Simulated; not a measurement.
# BaFe2S3: the cost of one run

Method: DFT PBE+U (U_eff = 4 eV on Fe 3d), scalar-relativistic, plane waves, PAW.

### Step 1. The starting structure

It takes space group Cmcm (No. 63, orthorhombic). The conventional cell has a = 8.784 Å, b = 11.219 Å, c = 5.286 Å, α = 90.00°, β = 90.00°, γ = 90.00°. Ba (site symmetry m2m) is surrounded by 8 S at 3.29 to 3.46 Å. Fe (site symmetry 2) is surrounded by 4 S at 2.27 to 2.29 Å. S (site symmetry m) has 2 Fe at 2.27 Å and 3 Ba at 3.29 to 3.35 Å as nearest neighbours. S (site symmetry m2m) is surrounded by 4 Fe at 2.29 Å.

Coordinates:

```cif
data_structure
_symmetry_space_group_name_H-M 'Cmcm'
_symmetry_Int_Tables_number 63
_cell_length_a 8.7835
_cell_length_b 11.2190
_cell_length_c 5.2860
_cell_angle_alpha 90.000
_cell_angle_beta 90.000
_cell_angle_gamma 90.000
_cell_volume 520.89
loop_
_atom_site_label
_atom_site_type_symbol
_atom_site_symmetry_multiplicity
_atom_site_Wyckoff_symbol
_atom_site_fract_x
_atom_site_fract_y
_atom_site_fract_z
_atom_site_occupancy
Ba1 Ba 4 c 0.50000 0.18590 0.25000 1
Fe1 Fe 8 e 0.84640 0.00000 0.00000 1
S1 S 8 g 0.70740 0.87680 0.25000 1
S2 S 4 c 0.50000 0.61470 0.25000 1
```

The moments start at Fe 4.00 μB.

### Step 2. First run, at the start cell

The input, input.yaml:

```yaml
crystal:
  lattice:
    - [4.39175, -5.6095, 0.0]
    - [4.39175, 5.6095, 0.0]
    - [0.0, 0.0, 5.286]
  atoms:
    - { symbol: Ba, position: [0.3141, 0.6859, 0.25] }
    - { symbol: Ba, position: [0.6859, 0.3141, 0.75] }
    - { symbol: Fe, position: [0.8464, 0.8464, 0.0], spin: 4.0 }
    - { symbol: Fe, position: [0.1536, 0.1536, 0.5], spin: 4.0 }
    - { symbol: Fe, position: [0.1536, 0.1536, 0.0], spin: 4.0 }
    - { symbol: Fe, position: [0.8464, 0.8464, 0.5], spin: 4.0 }
    - { symbol: S, position: [0.8306, 0.5842, 0.25] }
    - { symbol: S, position: [0.1694, 0.4158, 0.75] }
    - { symbol: S, position: [0.5842, 0.8306, 0.75] }
    - { symbol: S, position: [0.4158, 0.1694, 0.25] }
    - { symbol: S, position: [0.8853, 0.1147, 0.25] }
    - { symbol: S, position: [0.1147, 0.8853, 0.75] }
basis:
  ecutwfc: 420
  ecutrho_ratio: 4
kpoints:
  mp_grid: { grid: [2, 2, 3] }
hamiltonian:
  xc: pbe
  hubbard: { sites: [{ species: Fe, l: d, u_eff: 4.0 }] }
scf:
  occupations: { method: gaussian, width: 0.05 }
output:
  forces: true
  stress: true
  eigenvalues: true
  populations: true
  hubbard: { sites: [{ species: Fe, l: d }] }
magnetization:
  spin_polarized: true
```

On the command line:

```console
$ dft run input.yaml --threads 8 --pin off --max-ram 22528MiB --backend cpu --events-out ev --progress --plain --runs-dir out
```

**Question.** How long does this run take on 8 threads of Arm Neoverse V1, shared host, and how much memory does it need?

About 68 s, with a peak of 1.7 GiB.
